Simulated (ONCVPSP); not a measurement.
# Ra: generating and testing an ONCV potential

Aim: build the potential from the settings below, then test how well it stands in for the atom: other configurations, scattering, ghost states and the plane-wave cutoff that it needs.

Program: ONCVPSP 4.0.1. Reference atom: LDA (Perdew-Wang 92), scalar-relativistic, spherical and spin-unpolarised. All values are calculated.

### 1 The design

The settings as typed:

```
element                 : radium (Ra, Z = 88)
type                    : optimised norm-conserving Vanderbilt (ONCV)
frozen core             : [Xe] 4f14 5d10
valence charge          : 10
reference configuration : 6s2 6p6 7s2
partial waves           : 6s+7s: rc 2.85 bohr, ncon 4, nbas 7, qcut 4.6 1/bohr, 2 projectors; 6p: rc 2.05 bohr, ncon 4, nbas 8, qcut 4.7 1/bohr, 2 projectors, debl 3.7 Ha; d scattering state at 0.15 Ha: rc 2.70 bohr, ncon 5, nbas 8, qcut 3.1 1/bohr, 1 projector; f scattering state at 0.03 Ha: rc 2.15 bohr, ncon 5, nbas 8, qcut 5.6 1/bohr, 2 projectors, debl 0.5 Ha
local potential         : polynomial inside 1.85 bohr (lpopt 5, dvloc0 6 Ha)
core correction         : Teter function, fcfact 2.25, rcfact 1.2
```

An earlier all-electron run gives the scale for the radii.

All-electron outer shells of the reference configuration (LDA (PZ), scalar-relativistic, ld1.x):

```
shell  level (eV)  outermost node (bohr)  outermost maximum (bohr)
   6s      -35.18                   0.86                      1.51
   6p      -16.70                   0.98                      1.84
   7s       -3.42                   1.99                      4.00
   6d       -1.44                   1.22                      3.03
   7p       -1.06                   2.56                      5.74
```

### 2 The generation run

Ra.dat reads:

```
# ATOM AND REFERENCE CONFIGURATION
# atsym  z   nc   nv     iexc    psfile
  Ra 88.00   13    3  -001012      upf
#
#   n    l    f
    1    0    2.00
    2    0    2.00
    2    1    6.00
    3    0    2.00
    3    1    6.00
    3    2   10.00
    4    0    2.00
    4    1    6.00
    4    2   10.00
    4    3   14.00
    5    0    2.00
    5    1    6.00
    5    2   10.00
    6    0    2.00
    6    1    6.00
    7    0    2.00
#
# PSEUDOPOTENTIAL AND OPTIMIZATION
# lmax
    3
#
#   l,   rc,      ep,       ncon, nbas, qcut
    0    2.85    0.00    4    7    4.60
    1    2.05    0.00    4    8    4.70
    2    2.70    0.15    5    8    3.10
    3    2.15    0.03    5    8    5.60
#
# LOCAL POTENTIAL
# lloc, lpopt,  rc(5),   dvloc0
    4    5    1.85    6.00
#
# VANDERBILT-KLEINMAN-BYLANDER PROJECTORs
# l, nproj, debl
    0    2    1.40
    1    2    3.70
    2    1    3.60
    3    2    0.50
#
# MODEL CORE CHARGE
# icmod, fcfact, rcfact
    3    2.25    1.20
#
# LOG DERIVATIVE ANALYSIS
# epsh1, epsh2, depsh
   -3.00    5.00    0.02
#
# OUTPUT GRID
# rlmax, drl
    6.00    0.01
#
# TEST CONFIGURATIONS
# ncnf
    4
# nvcnf
#   n    l    f
    3
    6    0    2.00
    6    1    6.00
    7    0    1.00
#
    3
    6    0    2.00
    6    1    6.00
    7    0    0.00
#
    3
    6    0    2.00
    6    1    6.00
    7    0    1.50
#
    3
    6    0    2.00
    6    1    5.00
    7    0    2.00
#
```

Run with:

```sh
$ oncvpsp.x < Ra.dat > Ra.out
```

What the program wrote to Ra.out (without the consistency checks and plot data):

```text
ONCVPSP  (Optimized Norm-Conservinng Vanderbilt PSeudopotential)
scalar-relativistic version 4.0.1

#   n    l    f        energy (Ha)
    1    0    2.00    -3.8280008E+03
    2    0    2.00    -7.0354334E+02
    2    1    6.00    -5.9274593E+02
    3    0    2.00    -1.7450293E+02
    3    1    6.00    -1.4339608E+02
    3    2   10.00    -1.1457875E+02
    4    0    2.00    -4.2779981E+01
    4    1    6.00    -3.2604819E+01
    4    2   10.00    -2.1757644E+01
    4    3   14.00    -1.0025042E+01
    5    0    2.00    -8.9137668E+00
    5    1    6.00    -5.8653871E+00
    5    2   10.00    -2.5450789E+00
    6    0    2.00    -1.2931761E+00
    6    1    6.00    -6.1382300E-01
    7    0    2.00    -1.2571718E-01

Reference configufation results
  iterations    23
  all-electron total energy (Ha)   -2.49615290D+04

Begin loop to  construct optimized pseudo wave functions
and semi-local pseudopoentials for all angular momenta

Calculating optimized projector #   1

 for l=   0

    Fraction of norm inside rc  0.971391
    Optimizing pswf for qcut=   4.61 a_B^-1,  ecut=  10.61 Ha
    Residual kinetic energy error=  3.97D-07 Ha

    Energy error per electron        Cutoff
         Ha          eV             Ha
         0.01000     0.27211        4.45
         0.00100     0.02721        6.53
         0.00010     0.00272        8.05
         0.00001     0.00027        9.05

Calculating optimized projector #   2

 for l=   0

    Fraction of norm inside rc  0.095011
    Optimizing pswf for qcut=   4.61 a_B^-1,  ecut=  10.61 Ha
    Residual kinetic energy error=  1.24D-06 Ha

    Energy error per electron        Cutoff
         Ha          eV             Ha
         0.01000     0.27211        2.00
         0.00100     0.02721        6.28
         0.00010     0.00272        8.09
         0.00001     0.00027        9.38

   Wellstate for l =  1  n =  8
     eigenvalue =   3.0862
     asymptotic potential =   3.5862
     half-point radius =  3.3006

Calculating optimized projector #   1

 for l=   1

    Fraction of norm inside rc  0.524458
    Optimizing pswf for qcut=   4.69 a_B^-1,  ecut=  11.02 Ha
    Residual kinetic energy error=  3.54D-04 Ha

    Energy error per electron        Cutoff
         Ha          eV             Ha
         0.01000     0.27211        6.94
         0.00100     0.02721        9.80
         0.00010     0.00272       23.72
         0.00001     0.00027       46.22

Calculating optimized projector #   2

 for l=   1

    Fraction of norm inside rc  0.125925
    Optimizing pswf for qcut=   4.69 a_B^-1,  ecut=  11.02 Ha
    Residual kinetic energy error=  4.25D-03 Ha

    Energy error per electron        Cutoff
         Ha          eV             Ha
         0.01000     0.27211       10.29
         0.00100     0.02721       14.46
         0.00010     0.00272       39.96
         0.00001     0.00027       57.37

WARNING wellstate: moderately localized bound state found for n= 6 l=  2
WARNING scattering state with energy  0.05000000
WARNING will be used for the first projector

   Wellstate for l =  2  n =  7
     eigenvalue =   0.0500
     asymptotic potential =   0.5500
     half-point radius = 26.5258

Calculating optimized projector #   1

 for l=   2

    Fraction of norm inside rc  0.060585
    Optimizing pswf for qcut=   3.10 a_B^-1,  ecut=   4.81 Ha
    Residual kinetic energy error=  3.05D-05 Ha

    Energy error per electron        Cutoff
         Ha          eV             Ha
         0.01000     0.27211        1.56
         0.00100     0.02721        2.62
         0.00010     0.00272        3.78
         0.00001     0.00027       11.12

   Wellstate for l =  3  n =  5
     eigenvalue =   0.0300
     asymptotic potential =   0.5300
     half-point radius = 72.5584

   Wellstate for l =  3  n =  6
     eigenvalue =   0.5300
     asymptotic potential =   1.0300
     half-point radius =  5.8153

Calculating optimized projector #   1

 for l=   3

    Fraction of norm inside rc  0.000688
    Optimizing pswf for qcut=   5.60 a_B^-1,  ecut=  15.67 Ha
    Residual kinetic energy error=  3.51D-05 Ha

    Energy error per electron        Cutoff
         Ha          eV             Ha
         0.01000     0.27211        0.05
         0.00100     0.02721        5.17
         0.00010     0.00272       12.32
         0.00001     0.00027       79.52

Calculating optimized projector #   2

 for l=   3

    Fraction of norm inside rc  0.205676
    Optimizing pswf for qcut=   5.60 a_B^-1,  ecut=  15.67 Ha
    Residual kinetic energy error=  1.24D-02 Ha

    Energy error per electron        Cutoff
         Ha          eV             Ha
         0.01000     0.27211       16.01
         0.00100     0.02721       25.47
         0.00010     0.00272       45.83
         0.00001     0.00027       69.70

Construct Vanderbilt / Kleinmman-Bylander projectors

B matrix Hermiticity error, ll=   0
   1   2    8.3787E-05

  Orthonormal projector coefficients  1.8494E+00 -8.5123E-01

B matrix Hermiticity error, ll=   1
   1   2   -4.1070E-04

  Orthonormal projector coefficients  2.7526E+00  1.1724E+00

B matrix Hermiticity error, ll=   3
   1   2    1.7158E-06

  Orthonormal projector coefficients -1.0779E+01 -4.8791E+00

Model core correction analysis
  based on d2Exc/dn_idn_j

d2excae - all-electron derivatives

   -2.055682D-02   -1.690142D-02   -1.767417D-03
   -1.690135D-02   -1.847783D-02   -4.020335D-03
   -1.767350D-03   -4.019654D-03   -2.126433D-02

d2excps - pseudofunction derivatives with no core correction

   -3.795118D-02   -2.290123D-02   -3.380198D-03
   -2.290246D-02   -2.304234D-02   -4.460934D-03
   -3.380903D-03   -4.460283D-03   -2.142191D-02

rms 2nd derivative error    6.675222E-03

rmatch, rhocmatch    1.4658    2.0780

Teter function model core charge with specified parameters

d2excps - pseudofunction derivatives with core correction

   -2.838652D-02   -2.020119D-02   -2.520376D-03
   -2.020129D-02   -2.167894D-02   -4.260740D-03
   -2.520398D-03   -4.260073D-03   -2.134034D-02

rms 2nd derivative error    3.241824E-03

Pseudoatom total energy  -24.402954

Diagnostic tests using Vanderbilt-Kleinman-Bylander pseudopotentials
  1 or more projectors used as specified by nproj input data

   l    rcore       rmatch      e in        delta e   norm test  slope test

   0   2.8645408   2.9515145  -1.2931761   0.0000005   1.0001284   1.0001216
   0   2.8645408   2.9515145  -0.1257172   0.0000005   1.0000142   1.0000116

   1   2.0614180   2.1240072  -0.6138230  -0.0000029   1.0000651   1.0000823
   1   2.0614180   2.1240072   3.0861770   0.0000845   1.0002779   1.0002779

   2   2.7143959   2.7968108   0.0500000   0.0000015   1.0000010   1.0000010

   3   2.1624691   2.2281264   0.0300000   0.0000028   1.0001084   1.0001084
   3   2.1624691   2.2281264   0.5300000  -0.0000002   1.0001880   1.0001880

 Testing for bound ghosts
   n   l    E NL Schr. Eq   E Basis Diag.   E Cutoff

   1   0       -1.293176       -1.292930     23.29
   2   0       -0.125717       -0.116285     23.29

   2   1       -0.613826       -0.613374     71.02

   3   2       -0.052728       -0.042299     34.90

 Testing for highly-localized positive-energy ghosts
       l    <radius>/rc     E Basis Diag.   E Cutoff

Test configuration 0

   n   l     f        eae           eps        diff
   1   0  2.0000-3828.00082712
   2   0  2.0000 -703.54333919
   2   1  6.0000 -592.74593243
   3   0  2.0000 -174.50292507
   3   1  6.0000 -143.39608273
   3   2 10.0000 -114.57875471
   4   0  2.0000  -42.77998125
   4   1  6.0000  -32.60481910
   4   2 10.0000  -21.75764357
   4   3 14.0000  -10.02504235
   5   0  2.0000   -8.91376684
   5   1  6.0000   -5.86538710
   5   2 10.0000   -2.54507892
   6   0  2.0000   -1.29317614   -1.29317565    4.90D-07
   6   1  6.0000   -0.61382300   -0.61382590   -2.90D-06
   7   0  2.0000   -0.12571718   -0.12571665    5.24D-07

    Total energies and differences
      AE_ref= -2.49615290D+04  AE_tst= -2.49615290D+04  dif=  0.00D+00
      PS_ref= -2.44029538D+01  PS_tst= -2.44029538D+01  dif=  0.00D+00
      PSP excitation error=  0.00D+00

Test configuration 1

   n   l     f        eae           eps        diff
   1   0  2.0000-3828.21458637
   2   0  2.0000 -703.75695675
   2   1  6.0000 -592.95953703
   3   0  2.0000 -174.71650862
   3   1  6.0000 -143.60966154
   3   2 10.0000 -114.79233660
   4   0  2.0000  -42.99347686
   4   1  6.0000  -32.81829652
   4   2 10.0000  -21.97110571
   4   3 14.0000  -10.23849662
   5   0  2.0000   -9.12688061
   5   1  6.0000   -6.07836360
   5   2 10.0000   -2.75775497
   6   0  2.0000   -1.50427127   -1.50488413   -6.13D-04
   6   1  6.0000   -0.82222131   -0.82226137   -4.01D-05
   7   0  1.0000   -0.29234678   -0.29238419   -3.74D-05

    Total energies and differences
      AE_ref= -2.49615290D+04  AE_tst= -2.49613217D+04  dif=  2.07D-01
      PS_ref= -2.44029538D+01  PS_tst= -2.41955784D+01  dif=  2.07D-01
      PSP excitation error= -4.66D-05

Test configuration 2

   n   l     f        eae           eps        diff
   1   0  2.0000-3828.46348848
   2   0  2.0000 -704.00557864
   2   1  6.0000 -593.20813581
   3   0  2.0000 -174.96505442
   3   1  6.0000 -143.85819829
   3   2 10.0000 -115.04088000
   4   0  2.0000  -43.24184525
   4   1  6.0000  -33.06662918
   4   2 10.0000  -22.21940855
   4   3 14.0000  -10.48678390
   5   0  2.0000   -9.37450397
   5   1  6.0000   -6.32572367
   5   2 10.0000   -3.00454687
   6   0  2.0000   -1.74798943   -1.74981829   -1.83D-03
   6   1  6.0000   -1.06077820   -1.06096201   -1.84D-04

    Total energies and differences
      AE_ref= -2.49615290D+04  AE_tst= -2.49609413D+04  dif=  5.88D-01
      PS_ref= -2.44029538D+01  PS_tst= -2.38150110D+01  dif=  5.88D-01
      PSP excitation error= -2.10D-04

Test configuration 3

   n   l     f        eae           eps        diff
   1   0  2.0000-3828.10269756
   2   0  2.0000 -703.64515622
   2   1  6.0000 -592.84774397
   3   0  2.0000 -174.60473069
   3   1  6.0000 -143.49788647
   3   2 10.0000 -114.68055960
   4   0  2.0000  -42.88175375
   4   1  6.0000  -32.70658459
   4   2 10.0000  -21.85940317
   4   3 14.0000  -10.12679897
   5   0  2.0000   -9.01539209
   5   1  6.0000   -5.96695896
   5   2 10.0000   -2.64653369
   6   0  2.0000   -1.39402025   -1.39426029   -2.40D-04
   6   1  6.0000   -0.71358243   -0.71359565   -1.32D-05
   7   0  1.5000   -0.20652691   -0.20653682   -9.91D-06

    Total energies and differences
      AE_ref= -2.49615290D+04  AE_tst= -2.49614462D+04  dif=  8.28D-02
      PS_ref= -2.44029538D+01  PS_tst= -2.43201395D+01  dif=  8.28D-02
      PSP excitation error= -1.51D-05

Test configuration 4

   n   l     f        eae           eps        diff
   1   0  2.0000-3828.38228475
   2   0  2.0000 -703.92241881
   2   1  6.0000 -593.12523181
   3   0  2.0000 -174.88070804
   3   1  6.0000 -143.77387081
   3   2 10.0000 -114.95654565
   4   0  2.0000  -43.15666088
   4   1  6.0000  -32.98135595
   4   2 10.0000  -22.13403983
   4   3 14.0000  -10.40133060
   5   0  2.0000   -9.28709786
   5   1  6.0000   -6.23762660
   5   2 10.0000   -2.91431105
   6   0  2.0000   -1.63779814   -1.63858173   -7.84D-04
   6   1  5.0000   -0.93516444   -0.93445898    7.05D-04
   7   0  2.0000   -0.33766424   -0.33767250   -8.27D-06

    Total energies and differences
      AE_ref= -2.49615290D+04  AE_tst= -2.49607586D+04  dif=  7.70D-01
      PS_ref= -2.44029538D+01  PS_tst= -2.36322421D+01  dif=  7.71D-01
      PSP excitation error= -2.52D-04
```

Wall time 6.8 s (1 thread of Intel Xeon Platinum 8375C at 2.90GHz, shared host).

The projector energies used in the d channel were 0.050 Ha; the program set a typed value aside.

All-electron and pseudo partial waves u(r) = r·R(r), from the program's wave files:

```tsv
r (bohr)	6s AE	6s PS
0.143	-0.1764	0.0909
0.285	0.3357	0.1837
0.428	-0.1733	0.2814
0.570	-0.5048	0.3822
0.713	-0.3683	0.4849
0.855	-0.0050	0.5834
0.998	0.3733	0.6732
1.140	0.6610	0.7466
1.283	0.8396	0.7991
1.425	0.9201	0.8264
1.568	0.9281	0.8275
1.710	0.8877	0.8038
1.853	0.8178	0.7585
1.995	0.7340	0.6975
2.138	0.6451	0.6258
2.280	0.5588	0.5502
2.423	0.4776	0.4747
2.565	0.4047	0.4041
2.708	0.3399	0.3398
2.850	0.2839	0.2838
2.992	0.2359	0.2358
3.135	0.1948	0.1948
3.278	0.1603	0.1603
3.420	0.1317	0.1317
3.563	0.1077	0.1077
3.705	0.0880	0.0880
```

Densities times 4π (e/bohr³); a dash where the program caps the true core:

```tsv
r (bohr)	pseudo valence	true core	model core
0.143	0.8862	–	4.579
0.428	1.015	–	3.873
0.713	1.307	–	2.757
0.998	1.737	–	1.632
1.283	2.038	5.311	0.7855
1.568	1.96	1.225	0.2961
1.853	1.484	0.2783	0.08137
2.138	0.9323	0.06366	0.01392
2.423	0.5389	0.01471	0.0008642
2.708	0.3078	0.003438	2.242e-05
2.992	0.1826	0.000815	9.269e-05
3.278	0.1152	0.0001931	1.921e-05
3.563	0.0781	4.643e-05	3.422e-07
```

### 3 The configuration tests of the same run

The tests as a table, with energies relative to 6s2 6p6 7s2.

```tsv
valence configuration	charge	ΔE all-electron (eV)	error AE − PS (meV)
6s2 6p6 7s1	+1	5.642	-1.3
6s2 6p6 7s0	+2	15.993	-5.7
6s2 6p6 7s1.5	+0.5	2.253	-0.4
6s2 6p5 7s2	+1	20.965	-6.9
```

### 4 Logarithmic derivatives

Taken from the files of the generation run. The phase is arctan(r·R′/R) of the radial function R, unwrapped, with energies in Ha. A pole is an energy at which the radial function vanishes at the test radius. The pseudo phase is shifted by a multiple of π to meet the all-electron one at the reference energy. Levels narrower than the energy grid can be missing from the poles. The last column is the largest difference on the grid between −0.5 and +0.5 Ha.

| channel | radius (bohr) | reference (Ha) | poles AE | poles PS | window around the reference with phases within 0.05 rad (Ha) | largest difference near zero (rad) |
| --- | --- | --- | --- | --- | --- | --- |
| s | 2.90 | -0.13 | -1.19, 1.99 | -1.19, 1.90, 4.54 | below 2.6 | 0.002 |
| p | 2.09 | -0.61 | 1.01 | 1.00 | the whole range | 0.000 |
| d | 2.75 | 0.05 | -2.54, 1.05 | 0.99, 4.19 | -2.5 to 1.5 | 0.010 |
| f | 2.19 | 0.03 | 0.73 | 0.73 | the whole range | 0.000 |

Phases (rad) along the scan:

```tsv
E (Ha)	d AE	d PS	s AE	s PS
-2.98	1.382	-1.756	1.378	1.377
-2.54	-1.581	-1.777	1.347	1.347
-2.10	-1.799	-1.806	1.292	1.292
-1.66	-1.844	-1.849	1.107	1.107
-1.22	-1.920	-1.925	-1.532	-1.532
-0.78	-2.087	-2.094	-1.820	-1.820
-0.34	-2.712	-2.723	-2.060	-2.060
0.10	-4.146	-4.146	-2.934	-2.934
0.54	-4.550	-4.555	-4.211	-4.214
0.98	-4.696	-4.710	-4.514	-4.518
1.42	-4.795	-4.833	-4.629	-4.635
1.86	-4.915	-5.059	-4.696	-4.707
2.30	-5.205	-6.521	-4.751	-4.773
2.74	-6.718	-7.555	-4.809	-4.875
3.18	-7.521	-7.722	-4.900	-5.346
3.62	-7.689	-7.794	-5.145	-7.546
4.06	-7.763	-7.842	-6.701	-7.766
4.50	-7.809	-7.883	-7.544	-7.848
4.94	-7.843	-7.928	-7.698	-7.923
```

### 5 Plane-wave cutoff and ghosts

Read off the output, the cutoffs (Ha) at which the residual kinetic energy of the hardest occupied pseudo-wave falls to 1 and 0.1 mHa per electron: 9.8 Ha and 24 Ha.

The program's own ghost test: no bound ghost flagged; no localised positive-energy state flagged.

Cutoff (Ha) at which the first wave of each channel reaches a given error (Ha per electron):

```tsv
error	s	p	d	f
1.0e-02	4.4	6.9	1.6	0.0
3.2e-03	5.6	8.5	2.1	0.4
1.0e-03	6.5	9.8	2.6	5.2
3.2e-04	7.3	11.8	3.1	9.1
1.0e-04	8.1	23.7	3.8	12.3
3.2e-05	8.5	41.3	4.5	16.7
1.0e-05	9.1	46.2	11.1	79.5
```

### 6 What came out

```
                                                quantity                      value
  cutoffs for 1 and 0.1 mHa per electron, occupied waves           9.8 Ha and 24 Ha
                                            bound ghosts                 none found
                                          GHOST(+) flags         none at low energy
                            largest test error (AE − PS)  -6.9 meV, for 6s2 6p5 7s2
largest phase difference near zero energy, channels read                  0.010 rad
 rms error of d²Exc/dn², without and with the model core          6.68 and 3.24 mHa
                 projector energies reset by the program                d: 0.050 Ha
```

The worst unpolarised test, 6s2 6p5 7s2, is off by 6.9 meV on 21.0 eV; by total energies transferability rates as good. The potential is soft on the atom at that tolerance: the looser tolerance needs 9.8 Ha. At the looser tolerance the 6p wave is the slowest; 6s needs 7 Ha. It is free of bound ghosts as far as tested. Near zero energy the phases of the channels with partial waves agree within 0.010 rad. All of this concerns the isolated atom, not yet a solid.
